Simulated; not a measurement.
# La2AlN2: from a guess to a relaxed structure, part 2 of 3

Where does this trial cell of La2AlN2 go when cell and atoms are let free?

DFT PBE, scalar-relativistic, plane waves, PAW.

**4. Final relaxation**

The end of the coarse run is made exact in the group found at a tolerance of 0.06 Å and reduced to its primitive cell.

input.yaml reads:

```yaml
crystal:
  lattice:
    - [3.7467186153, 0.0, 0.0]
    - [0.0, 3.7467186153, 0.0]
    - [0.0, 0.0, 8.2533310318]
  atoms:
    - { symbol: La, position: [0.5, 0.5, 0.3091634008] }
    - { symbol: La, position: [0.5, 0.5, 0.6908365992] }
    - { symbol: Al, position: [0.0, 0.0, 0.0] }
    - { symbol: "N", position: [0.5, 0.0, 0.5] }
    - { symbol: "N", position: [0.0, 0.5, 0.5] }
basis:
  ecutwfc: 420
kpoints:
  mp_grid: { grid: [10, 10, 6] }
hamiltonian:
  xc: pbe
scf:
  occupations: { method: gaussian, width: 0.1 }
output:
  forces: true
  stress: true
  eigenvalues: true
  write_density: true
  write_potential: true
  elf: true
  volumetric_format: npy
relax:
  adjacent_minimum: "off"
  f_tol: 0.01
  max_steps: 80
  cell: { stress_tol: 0.05 }
```

On the command line:

```bash
$ dft run input.yaml --threads 1 --pin off --max-ram 2560MiB --backend cpu --events-out ev --progress --plain --runs-dir out
```

Output:

```text
Warning: RAYON_NUM_THREADS=1 ignored (pool sized by the plan → 1); use --threads N
Engine: dft, x86_64-unknown-linux-gnu
Pseudopotentials: kind: paw
Pseudopotential: La, paw, valence charge 11, recommended cutoff 420 eV (normal), La.paw
Pseudopotential: Al, paw, valence charge 3, recommended cutoff 420 eV (normal), Al.paw
Pseudopotential: N, paw, valence charge 5, recommended cutoff 420 eV (normal), N.paw
Functional definition: PBE
  parameter kappa = 0.804
  parameter beta = 0.06672455060314922
  exchange = pbe_x(kappa = kappa, mu = beta*pi^2/3)
  correlation = pbe_c(beta = beta)
Crystal: 5 atoms, lattice volume = 115.859 Å³
Basis set: ecut = 420 eV, 2283 PW (Γ), exchange–correlation on 54×54×120 points (8 copies of the dense FFT grid, shifted against one another)
Bands: 23, of which v1, the nominal top of the filled ones, is band 18 counted from 1 (17 counted from 0)
Symmetry: 16 space group operations
Space group: P4/mmm (ITA 123), of the structure as read, at distance tolerance 4.9e-5 Å
k-points: 84 of 600
Non-local potential: La, projectors of the file, l = 0: 3, l = 1: 2, l = 2: 2, l = 3: 3
Non-local potential: Al, projectors of the file, l = 0: 2, l = 1: 2, l = 2: 1
Non-local potential: N, projectors of the file, l = 0: 2, l = 1: 2, l = 2: 1
PAW form: soft (Blöchl's): semilocal exchange-correlation on the pseudo side does not see the compensation charge
PAW one-centre angular grid: La, 590 points (default); XC on 64 Gauss nodes
PAW one-centre angular grid: Al, 110 points (default); XC on 64 Gauss nodes
PAW one-centre angular grid: N, 110 points (default); XC on 64 Gauss nodes
Initial density: superposition of atomic densities (neutral atoms: chi_scale 0, normalization atom), corrected by the library's trained network
Initial wavefunctions: pseudopotential atomic-orbital guess
Functional: x = pbe(κ = 0.804, μ = 0.2195149727645171), c = pbe(β = 0.06672455060314922)
SCF iter   1: F=—  HF=-13806.035187 eV  |F-HF|=—  |Δ(HF+E_count)|=         —  Δρ=5.21e-3  dr2=5.65e-2  ethr=1.77e-3  ⟨swp⟩=6.5  Hψ=10014  notcnv=0
preconditioner: auto → Kerker (q_TF=auto, 2.235 Å⁻¹)  [metal: Δε(μ)=0.023 eV  Ē_g=10.336 eV  σ=0.100 eV  W_gap=0.13  n_scr=16 (ndim 8)  ℏωp=19.2 eV  f_vac=0.000  D(μ)=6.05/eV (n_scr^D=56)]
SCF iter   2: F=—  HF=-13806.033295 eV  |F-HF|=—  |Δ(HF+E_count)|=   1.89e-3  Δρ=2.54e-3  dr2=1.16e-2  ethr=1.61e-4  ⟨swp⟩=1.0  Hψ=2607  notcnv=0
SCF iter   3: F=—  HF=-13806.034217 eV  |F-HF|=—  |Δ(HF+E_count)|=   9.22e-4  Δρ=6.56e-4  dr2=1.28e-3  ethr=3.31e-5  ⟨swp⟩=2.7  Hψ=3366  notcnv=0  defer=1
SCF iter   4: F=—  HF=-13806.034252 eV  |F-HF|=—  |Δ(HF+E_count)|=   3.50e-5  Δρ=1.96e-4  dr2=7.95e-5  ethr=3.65e-6  ⟨swp⟩=1.4  Hψ=2092  notcnv=0  defer=1
SCF iter   5: F=—  HF=-13806.034298 eV  |F-HF|=—  |Δ(HF+E_count)|=   4.58e-5  Δρ=4.76e-5  dr2=3.66e-6  ethr=2.27e-7  ⟨swp⟩=2.0  Hψ=2554  notcnv=0  defer=9
SCF iter   6: F=—  HF=-13806.034299 eV  |F-HF|=—  |Δ(HF+E_count)|=   1.38e-6  Δρ=1.58e-5  dr2=4.84e-7  ethr=1.04e-8  ⟨swp⟩=2.2  Hψ=2704  notcnv=0  defer=9
SCF iter   7: F=-13806.034299 eV  HF=-13806.034299 eV  |F-HF|=1.52e-9  |Δ(HF+E_count)|=   4.25e-8  Δρ=2.82e-6  dr2=1.12e-8  ethr=2.86e-10  ⟨swp⟩=13.7  Hψ=14753  notcnv=0
SCF 1 converged in 7 iterations: F = -13806.034299 eV  dr2 = 1.12e-8
relax step   1: F+E_penalty+E_count = -13806.03429905 eV  Δ(F+E_penalty+E_count) = +0.000e0 eV  max|allowed force component| = 3.261e-1 eV/Å  Δτ_max = 0.0000 Å  P = +0.216 GPa  Ω = 115.859 Å³  (7 SCF iters, dr2 threshold 1.00e-7 eV, accepted)
Crystal: 5 atoms, lattice volume = 114.945 Å³
Basis set: ecut = 420 eV, 2227 PW (Γ), exchange–correlation on 54×54×120 points (8 copies of the dense FFT grid, shifted against one another)
Initial density: handed on by an earlier stage of this run
Initial wavefunctions: those handed on with the density
SCF iter   1: F=—  HF=-13806.165826 eV  |F-HF|=—  |Δ(HF+E_count)|=         —  Δρ=2.11e-2  dr2=2.10e0  ethr=3.10e-3  ⟨swp⟩=12.0  Hψ=10704  notcnv=0
preconditioner: auto → Kerker (q_TF=auto, 2.238 Å⁻¹)  [metal: Δε(μ)=0.004 eV  Ē_g=10.182 eV  σ=0.100 eV  W_gap=0.02  n_scr=16 (ndim 8)  ℏωp=19.3 eV  f_vac=0.000  D(μ)=6.17/eV (n_scr^D=56)]
SCF iter   2: F=—  HF=-13806.052175 eV  |F-HF|=—  |Δ(HF+E_count)|=   1.14e-1  Δρ=4.44e-3  dr2=1.83e-1  ethr=3.10e-3  ⟨swp⟩=1.8  Hψ=2732  notcnv=0  defer=1
SCF iter   3: F=—  HF=-13806.038848 eV  |F-HF|=—  |Δ(HF+E_count)|=   1.33e-2  Δρ=1.90e-3  dr2=2.36e-2  ethr=5.22e-4  ⟨swp⟩=2.5  Hψ=2325  notcnv=0  defer=17
SCF iter   4: F=—  HF=-13806.036211 eV  |F-HF|=—  |Δ(HF+E_count)|=   2.64e-3  Δρ=5.48e-4  dr2=9.32e-4  ethr=6.75e-5  ⟨swp⟩=2.2  Hψ=2243  notcnv=0  defer=17
SCF iter   5: F=—  HF=-13806.036069 eV  |F-HF|=—  |Δ(HF+E_count)|=   1.43e-4  Δρ=1.65e-4  dr2=4.03e-5  ethr=2.66e-6  ⟨swp⟩=2.0  Hψ=2536  notcnv=0  defer=17
SCF iter   6: F=—  HF=-13806.036102 eV  |F-HF|=—  |Δ(HF+E_count)|=   3.33e-5  Δρ=5.39e-5  dr2=4.45e-6  ethr=1.15e-7  ⟨swp⟩=2.0  Hψ=3409  notcnv=0  defer=40
SCF iter   7: F=-13806.036102 eV  HF=-13806.036102 eV  |F-HF|=1.65e-7  |Δ(HF+E_count)|=   9.32e-8  Δρ=2.01e-5  dr2=3.88e-7  ethr=1.43e-9  ⟨swp⟩=15.4  Hψ=18705  notcnv=0
SCF 2 converged in 7 iterations: F = -13806.036102 eV  dr2 = 3.88e-7
  Residual-converged pass: ⟨swp⟩=1.0  Hψ=2269  notcnv=0  max |occ|·‖R‖ = 7.1e-9 eV (tolerance 1.0e-8 eV)  dr2=3.88e-7  dr2_onsite=3.69e-8  max |Δocc| = 2.5e-10
relax step   2: F+E_penalty+E_count = -13806.03610188 eV  Δ(F+E_penalty+E_count) = -1.803e-3 eV  max|allowed force component| = 3.708e-1 eV/Å  Δτ_max = 0.0540 Å  P = -1.134 GPa  Ω = 114.945 Å³  energy of the carried Pulay correction = +9.020e-4 eV  (7 SCF iters, dr2 threshold 5.00e-7 eV, accepted)
Crystal: 5 atoms, lattice volume = 114.481 Å³
Basis set: ecut = 420 eV, 2219 PW (Γ), exchange–correlation on 54×54×120 points (8 copies of the dense FFT grid, shifted against one another)
iter 1 solved again at ethr=5.48e-4 eV; its pass at ethr=3.10e-3 eV (dr2=1.92e-1 eV) is discarded
SCF iter   1: F=—  HF=-13806.065266 eV  |F-HF|=—  |Δ(HF+E_count)|=         —  Δρ=6.57e-3  dr2=1.95e-1  ethr=5.48e-4  ⟨swp⟩=1.0  Hψ=13796  notcnv=0
preconditioner: auto → Kerker (q_TF=auto, 2.239 Å⁻¹)  [metal: Δε(μ)=0.004 eV  Ē_g=10.329 eV  σ=0.100 eV  W_gap=0.02  n_scr=16 (ndim 8)  ℏωp=19.3 eV  f_vac=0.000  D(μ)=5.56/eV (n_scr^D=54)]
SCF iter   2: F=—  HF=-13806.053401 eV  |F-HF|=—  |Δ(HF+E_count)|=   1.19e-2  Δρ=2.17e-3  dr2=3.91e-2  ethr=5.48e-4  ⟨swp⟩=1.3  Hψ=1964  notcnv=0
SCF iter   3: F=—  HF=-13806.049781 eV  |F-HF|=—  |Δ(HF+E_count)|=   3.62e-3  Δρ=8.29e-4  dr2=5.70e-3  ethr=1.12e-4  ⟨swp⟩=2.6  Hψ=2289  notcnv=0
SCF iter   4: F=—  HF=-13806.049256 eV  |F-HF|=—  |Δ(HF+E_count)|=   5.25e-4  Δρ=2.85e-4  dr2=1.29e-4  ethr=1.63e-5  ⟨swp⟩=1.5  Hψ=2001  notcnv=0
SCF iter   5: F=—  HF=-13806.049265 eV  |F-HF|=—  |Δ(HF+E_count)|=   9.38e-6  Δρ=6.28e-5  dr2=4.32e-6  ethr=3.69e-7  ⟨swp⟩=2.0  Hψ=2852  notcnv=0
SCF iter   6: F=—  HF=-13806.049266 eV  |F-HF|=—  |Δ(HF+E_count)|=   1.07e-6  Δρ=1.54e-5  dr2=7.88e-7  ethr=1.43e-9  ⟨swp⟩=13.9  Hψ=19038  notcnv=0
SCF iter   7: F=-13806.049266 eV  HF=-13806.049266 eV  |F-HF|=5.21e-8  |Δ(HF+E_count)|=   6.45e-8  Δρ=5.86e-6  dr2=7.54e-8  ethr=1.43e-9  ⟨swp⟩=9.2  Hψ=12580  notcnv=0
SCF 3 converged in 7 iterations: F = -13806.049266 eV  dr2 = 7.54e-8
relax step   3: F+E_penalty+E_count = -13806.04926638 eV  Δ(F+E_penalty+E_count) = -1.316e-2 eV  max|allowed force component| = 4.696e-2 eV/Å  Δτ_max = 0.0120 Å  P = -0.249 GPa  Ω = 114.481 Å³  energy of the carried Pulay correction = +1.362e-3 eV  (7 SCF iters, dr2 threshold 5.00e-7 eV, accepted)
Crystal: 5 atoms, lattice volume = 114.061 Å³
Basis set: ecut = 420 eV, 2211 PW (Γ), exchange–correlation on 54×54×120 points (8 copies of the dense FFT grid, shifted against one another)
iter 1 solved again at ethr=3.70e-6 eV; its pass at ethr=3.10e-3 eV (dr2=1.30e-3 eV) is discarded
SCF iter   1: F=—  HF=-13806.050652 eV  |F-HF|=—  |Δ(HF+E_count)|=         —  Δρ=6.24e-4  dr2=1.21e-3  ethr=3.70e-6  ⟨swp⟩=2.1  Hψ=13789  notcnv=0
preconditioner: auto → Kerker (q_TF=auto, 2.241 Å⁻¹)  [metal: Δε(μ)=0.009 eV  Ē_g=10.285 eV  σ=0.100 eV  W_gap=0.05  n_scr=16 (ndim 8)  ℏωp=19.4 eV  f_vac=0.000  D(μ)=5.22/eV (n_scr^D=54)]
SCF iter   2: F=—  HF=-13806.050559 eV  |F-HF|=—  |Δ(HF+E_count)|=   9.38e-5  Δρ=2.97e-4  dr2=2.72e-4  ethr=3.46e-6  ⟨swp⟩=1.0  Hψ=1934  notcnv=0
SCF iter   3: F=—  HF=-13806.050539 eV  |F-HF|=—  |Δ(HF+E_count)|=   1.97e-5  Δρ=9.78e-5  dr2=3.05e-5  ethr=7.77e-7  ⟨swp⟩=1.8  Hψ=2197  notcnv=0
SCF iter   4: F=—  HF=-13806.050536 eV  |F-HF|=—  |Δ(HF+E_count)|=   2.70e-6  Δρ=2.30e-5  dr2=6.09e-7  ethr=8.71e-8  ⟨swp⟩=2.4  Hψ=2753  notcnv=0
iter 5 did not close the SCF: its close was put off for the readings that it lacked (scf_convergence_deferred on its scf_iter line)
SCF iter   5: F=-13806.050536 eV  HF=-13806.050536 eV  |F-HF|=4.32e-9  |Δ(HF+E_count)|=   1.23e-7  Δρ=5.22e-6  dr2=4.35e-8  ethr=1.74e-9  ⟨swp⟩=2.5  Hψ=3222  notcnv=0
SCF iter   6: F=-13806.050536 eV  HF=-13806.050536 eV  |F-HF|=9.08e-10  |Δ(HF+E_count)|=   1.70e-8  Δρ=1.26e-6  dr2=4.09e-9  ethr=1.24e-10  ⟨swp⟩=7.9  Hψ=14178  notcnv=0
SCF 4 converged in 6 iterations: F = -13806.050536 eV  dr2 = 4.09e-9
relax step   4: F+E_penalty+E_count = -13806.05053634 eV  Δ(F+E_penalty+E_count) = -1.270e-3 eV  max|allowed force component| = 1.296e-2 eV/Å  Δτ_max = 0.0034 Å  P = +0.006 GPa  Ω = 114.061 Å³  energy of the carried Pulay correction = +1.781e-3 eV  (6 SCF iters, dr2 threshold 5.00e-7 eV, accepted)
Crystal: 5 atoms, lattice volume = 113.982 Å³
iter 1 solved again at ethr=1.65e-6 eV; its pass at ethr=3.10e-3 eV (dr2=5.76e-4 eV) is discarded
SCF iter   1: F=—  HF=-13806.050670 eV  |F-HF|=—  |Δ(HF+E_count)|=         —  Δρ=3.70e-4  dr2=5.87e-4  ethr=1.65e-6  ⟨swp⟩=1.0  Hψ=11877  notcnv=0
preconditioner: auto → Kerker (q_TF=auto, 2.241 Å⁻¹)  [metal: Δε(μ)=0.008 eV  Ē_g=10.279 eV  σ=0.100 eV  W_gap=0.05  n_scr=16 (ndim 8)  ℏωp=19.4 eV  f_vac=0.000  D(μ)=5.30/eV (n_scr^D=54)]
SCF iter   2: F=—  HF=-13806.050632 eV  |F-HF|=—  |Δ(HF+E_count)|=   3.81e-5  Δρ=1.19e-4  dr2=1.12e-4  ethr=1.65e-6  ⟨swp⟩=1.0  Hψ=1932  notcnv=0
SCF iter   3: F=—  HF=-13806.050623 eV  |F-HF|=—  |Δ(HF+E_count)|=   9.44e-6  Δρ=3.76e-5  dr2=1.37e-5  ethr=3.21e-7  ⟨swp⟩=1.0  Hψ=1932  notcnv=0
SCF iter   4: F=—  HF=-13806.050634 eV  |F-HF|=—  |Δ(HF+E_count)|=   1.08e-5  Δρ=1.51e-5  dr2=4.89e-7  ethr=3.93e-8  ⟨swp⟩=1.5  Hψ=2008  notcnv=0
SCF iter   5: F=—  HF=-13806.050634 eV  |F-HF|=—  |Δ(HF+E_count)|=   1.57e-7  Δρ=4.22e-6  dr2=3.48e-8  ethr=1.40e-9  ⟨swp⟩=2.0  Hψ=2572  notcnv=0
SCF iter   6: F=-13806.050634 eV  HF=-13806.050634 eV  |F-HF|=1.17e-9  |Δ(HF+E_count)|=   3.54e-9  Δρ=1.52e-6  dr2=3.65e-9  ethr=3.00e-11  ⟨swp⟩=9.7  Hψ=13557  notcnv=0
SCF 5 converged in 6 iterations: F = -13806.050634 eV  dr2 = 3.65e-9
relax step   5: F+E_penalty+E_count = -13806.05063370 eV  Δ(F+E_penalty+E_count) = -9.735e-5 eV  max|allowed force component| = 2.615e-4 eV/Å  Δτ_max = 0.0017 Å  P = +0.004 GPa  Ω = 113.982 Å³  energy of the carried Pulay correction = +1.860e-3 eV  (6 SCF iters, dr2 threshold 1.05e-8 eV, accepted)
Initial wavefunctions: pseudopotential atomic-orbital guess (no wavefunctions were taken with the density)
iter 1 solved again at ethr=1.53e-7 eV; its pass at ethr=3.10e-3 eV (dr2=5.37e-5 eV) is discarded
SCF iter   1: F=—  HF=-13806.048921 eV  |F-HF|=—  |Δ(HF+E_count)|=         —  Δρ=7.19e-5  dr2=7.82e-7  ethr=1.53e-7  ⟨swp⟩=3.1  Hψ=15478  notcnv=0
preconditioner: auto → Kerker (q_TF=auto, 2.241 Å⁻¹)  [metal: Δε(μ)=0.008 eV  Ē_g=10.281 eV  σ=0.100 eV  W_gap=0.05  n_scr=16 (ndim 8)  ℏωp=19.4 eV  f_vac=0.000  D(μ)=5.28/eV (n_scr^D=54)]
SCF iter   2: F=—  HF=-13806.048939 eV  |F-HF|=—  |Δ(HF+E_count)|=   1.76e-5  Δρ=3.68e-5  dr2=1.56e-7  ethr=2.23e-9  ⟨swp⟩=2.0  Hψ=2787  notcnv=0
SCF iter   3: F=—  HF=-13806.048940 eV  |F-HF|=—  |Δ(HF+E_count)|=   1.09e-6  Δρ=5.66e-6  dr2=4.98e-9  ethr=4.46e-10  ⟨swp⟩=2.0  Hψ=3237  notcnv=0
SCF iter   4: F=—  HF=-13806.048940 eV  |F-HF|=—  |Δ(HF+E_count)|=   2.72e-8  Δρ=4.95e-7  dr2=2.45e-10  ethr=1.42e-11  ⟨swp⟩=2.0  Hψ=3379  notcnv=0
iter 5 did not close the SCF: its close was put off for the readings that it lacked (scf_convergence_deferred on its scf_iter line)
SCF iter   5: F=-13806.048940 eV  HF=-13806.048940 eV  |F-HF|=3.64e-12  |Δ(HF+E_count)|=  8.91e-11  Δρ=1.11e-7  dr2=2.26e-11  ethr=1.00e-12  ⟨swp⟩=2.8  Hψ=3468  notcnv=0
SCF iter   6: F=-13806.048940 eV  HF=-13806.048940 eV  |F-HF|=9.09e-12  |Δ(HF+E_count)|=  9.09e-12  Δρ=3.97e-8  dr2=4.44e-12  ethr=1.00e-12  ⟨swp⟩=6.2  Hψ=9941  notcnv=0
SCF 6 converged in 6 iterations: F = -13806.048940 eV  dr2 = 4.44e-12
relax step   6: F+E_penalty+E_count = -13806.04893983 eV  Δ(F+E_penalty+E_count) = +1.694e-3 eV  max|allowed force component| = 1.530e-4 eV/Å  Δτ_max = 0.0000 Å  P = -0.020 GPa  Ω = 113.982 Å³  stress off target by 3.85e-2 GPa  SCF on the basis re-selected at this cell (its energy is not comparable with the rows above)  (6 SCF iters)
basis re-selected at this cell: Δ(F+E_penalty+E_count) = +1.694e-3 eV, ΔP = -0.025 GPa vs the last step (what re-selecting the basis moved, of the pressure what is left beyond the Pulay correction that the steps carried, after the strain that the cell walked since its last selection, with what the two solves' SCF thresholds leave and, on support functions, any second-order correction that the steps lacked; it is no measure of the basis error at this ecutwfc). This SCF's stress stands 3.85e-2 GPa from its target on what of the cell is left free (relax.cell.stress_tol is 5.00e-2 GPa) and its largest allowed force component is 1.53e-4 eV/Å (relax.f_tol is 1.00e-2 eV/Å): within both
SCF converged after 6 iterations
Free energy (F): -13806.048940 eV
Harris-Foulkes:  -13806.048940 eV  (|F-HF|=9.09e-12)
Internal energy: -13806.022552 eV  (E = F + TS)
E sigma→0 (E₀):  -13806.035746 eV
Entropy (-TS):   -0.026388 eV (-5.278 meV/atom)
Fermi energy:    8.411207 eV
--- Per-component energies (eV) ---
  E_band       = -97.462113
  E_kinetic    = 657.942391
  E_local      = -1982.668538  (includes V_loc(G=0)·N_el)
  E_nonlocal   = 296.377636
  E_hartree    = 785.566595
  E_xc         = -435.061409
  E_vxc        = -472.024276  (∫ρ·V_xc dr)
  E_paw        = -11554.147097  (= ΣΔE_a)
  E_vpaw       = -168.222704  (= ΣTr[D̂ρ^β])
  E_aug_tail   = 0.000173  (compensation charges beyond the density's cutoff)
  E_ewald      = -1574.032302
  E_smearing   = -0.026388  (= −TS)
  E_closure    = 0.000000  (closes the sum)
  Σ components = -13806.048940   (vs F -13806.048940, Δ=0.00e0)
--- Forces (eV/Å), atoms counted from 1 ---
  atom   1  La     0.00000000     0.00000000     0.00015303
  atom   2  La     0.00000000     0.00000000    -0.00015303
  atom   3  Al    -0.00000000     0.00000000     0.00000000
  atom   4  N      0.00000000     0.00000000     0.00000000
  atom   5  N      0.00000000    -0.00000000     0.00000000
  max |Σ_I F_I| component: 1.63e-19 eV/Å
--- Stress (GPa, compression-positive) ---
       -0.011405       0.000000       0.000000
        0.000000      -0.011405       0.000000
        0.000000       0.000000      -0.038474
  P = ⅓ Tr σ = -0.0204 GPa (-0.204 kbar)
--- Band table (eV; the first three rows and the last of 84) ---
  k-point 0: bands = ["-23.3385", "-23.1218", "-8.9113", "-6.8574", "-6.8574", "-6.5467", "-6.5463", "-6.5463", "-3.3498", "-3.1511", "3.1248", "5.2448", "5.2448", "5.3292", "5.5949", "8.5604", "8.6239", "8.8195", "8.8195", "9.9625", "10.8897", "11.1330", "11.1330"]
  k-point 1: bands = ["-23.3382", "-23.1222", "-8.9052", "-6.8568", "-6.8568", "-6.5620", "-6.5470", "-6.5470", "-3.3498", "-3.1380", "3.0757", "5.2490", "5.2490", "5.4845", "5.5923", "8.1385", "8.8224", "8.8224", "8.9885", "10.0202", "10.8384", "11.0521", "11.0912"]
  k-point 2: bands = ["-23.3376", "-23.1229", "-8.8929", "-6.8555", "-6.8555", "-6.5925", "-6.5485", "-6.5485", "-3.3497", "-3.1118", "2.9872", "5.2574", "5.2574", "5.5871", "5.8496", "7.6365", "8.8294", "8.8294", "9.3936", "10.1699", "10.6182", "10.7007", "11.0053"]
  k-point 83: bands = ["-23.1734", "-22.9804", "-8.2730", "-8.2730", "-7.8163", "-7.3332", "-7.3332", "-6.3139", "-2.9036", "-2.9036", "4.1179", "5.4841", "6.1834", "6.6123", "6.6123", "8.2213", "8.3189", "8.3189", "8.5694", "10.2343", "10.2894", "10.5336", "10.9708"]
--- Relaxed structure (5 steps of the walk, 5 accepted, 1 SCFs on fresh bases) ---
  F+E_penalty+E_count = -13806.04893983 eV   max|allowed force component| = 1.530e-4 eV/Å   (the final SCF, on the basis selected at the relaxed cell)
  cell:  # Å, volume = 113.9824 Å³
    - [3.7548262307852776, 7.400898154590147e-35, 0.0]
    - [7.400898154590147e-35, 3.7548262307852776, 0.0]
    - [0.0, 0.0, 8.084592885178695]
  atoms:
    - { symbol: La, position: [0.5, 0.5, 0.30345720216796385] }
    - { symbol: La, position: [0.5, 0.5, 0.6965427978320361] }
    - { symbol: Al, position: [-3.039008169257275e-35, 6.626182331383551e-37, 1.628931020338364e-19] }
    - { symbol: N, position: [0.5, 3.774915994848814e-36, 0.5] }
    - { symbol: N, position: [-4.718644993561018e-37, 0.5, 0.5] }
```

It took 3.4 min on 1 thread of Intel Xeon at 2.50GHz (Skylake/Cascade Lake), shared host; peak memory 0.55 GiB.

The steps of the relaxation:

```csv
step,E - E(step 1) (eV/cell),largest force component (eV/Å),pressure (GPa),volume (Å³)
1,0.0000,0.3261,0.22,115.86
2,-0.0018,0.3708,-1.13,114.95
3,-0.0150,0.0470,-0.25,114.48
4,-0.0162,0.0130,0.01,114.06
5,-0.0163,0.0003,0.00,113.98
6,-0.0146,0.0002,-0.02,113.98
```

Step 1 is the start. Step 6 repeats the geometry before it on a plane-wave basis chosen anew for that cell, so its energy need not be comparable with the rows above.

|  | before | after | change |
| --- | --- | --- | --- |
| a (Å) | 3.747 | 3.755 | +0.2 % |
| b (Å) | 3.747 | 3.755 | +0.2 % |
| c (Å) | 8.253 | 8.085 | -2.0 % |
| volume (Å³/atom) | 23.17 | 22.80 | -1.6 % |
| shortest distance (Å) | 2.447 | 2.460 | +0.5 % |
| space group (0.01 Å) | P4/mmm | P4/mmm | same |

Forces and stress were held to the start's 16 operations: a distortion of lower symmetry was not tested.

Density in a lattice plane of the grid's cell (edges 3.75 and 8.08 Å, at 0.500 of the third edge), which holds La and N.

Values in e/Å³, 12 rows by 6 columns:
```
0.08 0.07 0.06 0.05 0.06 0.07
0.06 0.08 0.28 0.53 0.28 0.08
0.06 0.22 1.41 1.60 1.41 0.22
0.15 0.32 1.55 1.50 1.55 0.32
1.28 0.59 0.57 0.99 0.57 0.59
3.53 1.46 0.23 0.15 0.23 1.46
1.28 0.59 0.57 0.99 0.57 0.59
0.15 0.32 1.55 1.50 1.55 0.32
0.06 0.22 1.41 1.60 1.41 0.22
0.06 0.08 0.28 0.53 0.28 0.08
0.08 0.07 0.06 0.05 0.06 0.07
0.09 0.07 0.05 0.04 0.05 0.07
```
Columns run along the first of these edges and rows up along the second, over one cell in 6 and 12 even steps from the bottom left corner. Atoms in the plane (fractional): La at (0.50, 0.30), La at (0.50, 0.70), N at (1.00, 0.50).

ELF in the same plane.

Ten even steps from ' ' (0.01) to '@' (0.85):
```
**++==--....  ....--==++
====::..          ..::==
::::....::==++==::....::
    ..++%%@@@@@@%%++..  
    --%%@@##++##@@%%--  
....==@@%%::  ::%%@@==..
++--::##@@**==**@@##::--
@@%%++--##@@@@@@##--++%%
%%@@@@++::------::++@@@@
..**@@##::      ::##@@**
%%@@@@++::------::++@@@@
@@%%++--##@@@@@@##--++%%
++--::##@@**==**@@##::--
....==@@%%::  ::%%@@==..
    --%%@@##++##@@%%--  
    ..++%%@@@@@@%%++..  
::::....::==++==::....::
====::..          ..::==
**++==--....  ....--==++
****++==::......::==++**
```
Columns run along the first of these edges and rows up along the second, over one cell in 12 and 20 even steps from the bottom left corner. Atoms in the plane (fractional): La at (0.50, 0.30), La at (0.50, 0.70), N at (1.00, 0.50).

Both are smooth fields of the valence electrons: close to the nuclei they are not physical.

Maxima of ELF outside the ion cores: 0.88 beside N, off the lines to its neighbours, 0.7 Å from N; 0.87 beside Al, off the lines to its neighbours, 1.2 Å from Al.

(Continued in part 3 of 3.)
